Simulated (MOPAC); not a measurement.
# PM6-D3H4 run of BBrF2 (SMILES FB(F)Br)

What is the adiabatic ionisation energy of BBrF2 at PM6-D3H4? 

The results are computed with MOPAC 23.2.5.

1 further run of the same task is left out (set aside as unsound or not needed).

### Step 1. The system as given

The species is BBrF2 (4 atoms), meant as a singlet with charge 0. As SMILES, `FB(F)Br`. All atoms were displaced at random from a relaxed shape. The run starts from this shape.

Bond lengths: F1–B2 1.312 Å, B2–F3 1.306 Å, B2–Br4 1.922 Å. Angles: F1–B2–F3 118.2°, F1–B2–Br4 120.1°, F3–B2–Br4 121.7°.

### Step 2. A structure relaxation at PM6-D3H4

Input file job.mop:

```
PM6-D3H4 MULLIK PRECISE GNORM=0.02 CYCLES=300 DISP THREADS=1 AUX(PRECISION=6)
BBrF2

F -0.220772 1 -1.365226 1 -0.109158 1
B -0.127372 1 -0.059730 1 -0.021509 1
F -1.219281 1 0.646597 1 -0.139724 1
Br 1.583977 1 0.765661 1 0.269560 1
```

Run with:

```console
mopac job.mop
```

job.out:

```text
MOPAC v23.2.5
PM6-D3H4 CALCULATION RESULTS
[...]
 *  GNORM      - EXIT WHEN GRADIENT NORM DROPS BELOW 0.020
[...]
           Empirical Formula: F2 B Br  =     4 atoms
      MOLECULAR POINT GROUP   :   C2v
[...]
 CYCLE:     1 TIME:   0.008 TIME LEFT:  2.00D  GRAD.:    34.204 HEAT: -191.8243
[...]
 CYCLE:    12 TIME:   0.000 TIME LEFT:  2.00D  GRAD.:     0.004 HEAT: -193.1600
[...]
     SCF FIELD WAS ACHIEVED
[...]
                              SUM =       -193.15997 KCAL/MOL = FINAL HEAT OF FORMATION
          TOTAL ENERGY            =      -1229.87081 EV
          ELECTRONIC ENERGY       =      -2384.54282 EV
          CORE-CORE REPULSION     =       1154.67202 EV
          COSMO AREA              =         97.44 SQUARE ANGSTROMS
          COSMO VOLUME            =         81.00 CUBIC ANGSTROMS
          GRADIENT NORM           =          0.00449          =       0.00225 PER ATOM
          IONIZATION POTENTIAL    =         11.430126 EV
          HOMO LUMO ENERGIES (EV) =        -11.430 -1.367
          NO. OF FILLED LEVELS    =         12
          MOLECULAR WEIGHT        =        128.7108         POINT GROUP:  C2v
[...]
                             CARTESIAN COORDINATES
   1    F       -0.288733176    -1.359160368    -0.118348283
   2    B       -0.098731636    -0.055331085    -0.018004399
   3    F       -1.242171657     0.594551068    -0.145822641
   4   Br        1.617743096     0.786463556     0.275726018
           Empirical Formula: F2 B Br  =     4 atoms
      MOLECULAR POINT GROUP   :   C2v
[...]
              NET ATOMIC CHARGES AND DIPOLE CONTRIBUTIONS
  ATOM NO.   TYPE          CHARGE      No. of ELECS.   s-Pop       p-Pop       d-Pop
    1          F          -0.260545        7.2605     1.94843     5.31211
    2          B           0.701239        2.2988     0.91992     1.37885
    3          F          -0.260544        7.2605     1.94843     5.31211
    4         Br          -0.180150        7.1801     1.98046     5.19622     0.00347
 DIPOLE           X         Y         Z       TOTAL
 POINT-CHG.     0.183     0.090     0.031     0.207
 HYBRID         0.157     0.077     0.027     0.176
 SUM            0.340     0.167     0.058     0.383
[...]
 * JOB ENDED NORMALLY *
[...]
```

Wall time 0.06 s (1 thread of Arm Neoverse N1, shared host).

Step by step:

```csv
step,energy from the first frame kept (eV),largest force (eV/Å)
0,0.0000,0.7840
1,-0.0186,0.8688
2,-0.0428,0.6869
3,-0.0523,0.6672
4,-0.0575,0.0897
5,-0.0577,0.0384
6,-0.0578,0.0276
7,-0.0579,0.0254
8,-0.0579,0.0117
9,-0.0579,0.0021
10,-0.0579,0.0009
11,-0.0579,0.0002
```

After the run. Bond lengths: F1–B2 1.321 Å, B2–F3 1.321 Å, B2–Br4 1.934 Å. Angles: F1–B2–F3 110.7°, F1–B2–Br4 124.6°, F3–B2–Br4 124.6°.

### Step 3. The doublet cation: a geometry optimisation at PM6-D3H4

Input file calc.mop:

```
PM6-D3H4 UHF CYCLES=300 GNORM=0.05 CHARGE=1 DISP THREADS=1 AUX(PRECISION=6)
BBrF2

F -0.288733 1 -1.359160 1 -0.118348 1
B -0.098732 1 -0.055331 1 -0.018004 1
F -1.242172 1 0.594551 1 -0.145823 1
Br 1.617743 1 0.786464 1 0.275726 1
```

Run with:

```console
mopac calc.mop
```

calc.out:

```text
MOPAC v23.2.5
PM6-D3H4 CALCULATION RESULTS
[...]
 *  GNORM      - EXIT WHEN GRADIENT NORM DROPS BELOW 0.050
[...]
           Empirical Formula: F2 B Br  =     4 atoms
      MOLECULAR POINT GROUP   :   C2v
[...]
 CYCLE:     1 TIME:   0.008 TIME LEFT:  2.00D  GRAD.:    82.863 HEAT:  60.69029
[...]
 CYCLE:    15 TIME:   0.000 TIME LEFT:  2.00D  GRAD.:     0.029 HEAT:  55.39812
[...]
     SCF FIELD WAS ACHIEVED
[...]
                              SUM =         55.39812 KCAL/MOL = FINAL HEAT OF FORMATION
          TOTAL ENERGY            =      -1219.09216 EV
          ELECTRONIC ENERGY       =      -2353.94951 EV
          CORE-CORE REPULSION     =       1134.85736 EV
          COSMO AREA              =         98.68 SQUARE ANGSTROMS
          COSMO VOLUME            =         82.46 CUBIC ANGSTROMS
          GRADIENT NORM           =          0.02866          =       0.01433 PER ATOM
          IONIZATION POTENTIAL    =         17.878456 EV
          ALPHA SOMO LUMO (EV)    =        -18.460 -7.306
          BETA  SOMO LUMO (EV)    =        -17.878 -9.982
          NO. OF ALPHA ELECTRONS  =         12
          NO. OF BETA  ELECTRONS  =         11
          MOLECULAR WEIGHT        =        128.7108         POINT GROUP:  C2v
[...]
                             CARTESIAN COORDINATES
   1    F       -0.225356936    -1.412785170    -0.112953087
   2    B       -0.242195207    -0.125436474    -0.043122952
   3    F       -1.245395022     0.678290601    -0.142980639
   4   Br        1.641179480     0.797565641     0.280948517
           Empirical Formula: F2 B Br  =     4 atoms
      MOLECULAR POINT GROUP   :   C2v
[...]
              NET ATOMIC CHARGES AND DIPOLE CONTRIBUTIONS
  ATOM NO.   TYPE          CHARGE      No. of ELECS.   s-Pop       p-Pop       d-Pop
    1          F          -0.169245        7.1692     1.94644     5.22280
    2          B           0.918264        2.0817     0.86763     1.21410
    3          F          -0.169214        7.1692     1.94644     5.22278
    4         Br           0.420195        6.5798     1.98427     4.59179     0.00375
 DIPOLE           X         Y         Z       TOTAL
 POINT-CHG.    -0.314    -0.153    -0.054     0.353
 HYBRID         0.487     0.239     0.084     0.548
 SUM            0.173     0.085     0.030     0.195
[...]
                    (S**2)  =    0.753513
[...]
 * JOB ENDED NORMALLY *
[...]
```

Run time: 0.08 s. Hardware: 1 thread of Arm Neoverse N1, shared host.

Steps, from the record of the run:

```csv
step,energy from the first frame kept (eV),largest force (eV/Å)
0,0.0000,3.0691
1,-0.0237,4.2384
2,-0.1139,3.3294
3,-0.1345,2.2800
4,-0.2182,0.4647
5,-0.2236,0.1746
6,-0.2267,0.1845
7,-0.2286,0.0962
8,-0.2290,0.0494
9,-0.2293,0.0341
10,-0.2294,0.0296
11,-0.2294,0.0233
12,-0.2295,0.0142
13,-0.2295,0.0067
14,-0.2295,0.0009
```

After the run. Bond lengths: F1–B2 1.289 Å, B2–F3 1.289 Å, B2–Br4 2.122 Å. Angles: F1–B2–F3 128.9°, F1–B2–Br4 115.5°, F3–B2–Br4 115.5°.

### Step 4. What came out

Level: PM6-D3H4.

```
                                                               quantity            value
                               run 1, PM6-D3H4: total energy at the end     -45.19692 Eh
                                         run 1, PM6-D3H4: dipole moment           0.38 D
                                           run 1, PM6-D3H4: HOMO energy        -11.43 eV
                                           run 1, PM6-D3H4: LUMO energy         -1.37 eV
                                         run 1, PM6-D3H4: HOMO–LUMO gap         10.06 eV
                                     run 1, PM6-D3H4: dispersion energy     -0.05 kJ/mol
                                     run 1, PM6-D3H4: heat of formation  -193.2 kcal/mol
                                doublet cation: total energy at the end     -44.80081 Eh
                             doublet cation: HOMO energy (over α and β)        -17.88 eV
                             doublet cation: LUMO energy (over α and β)         -9.98 eV
                                      doublet cation: dispersion energy     -0.07 kJ/mol
                                      doublet cation: heat of formation    55.4 kcal/mol
                                                   doublet cation: ⟨S²⟩            0.754
adiabatic ionisation energy (to the doublet cation, no zero-point term)        10.778 eV
```

The adiabatic ionisation energy (to the doublet cation, no zero-point term) is 10.78 eV (249 kcal/mol). The optimisation (run 1, PM6-D3H4) took 11 steps and changed the energy by -0.058 eV. The optimisation (doublet cation) took 14 steps and changed the energy by -0.229 eV.
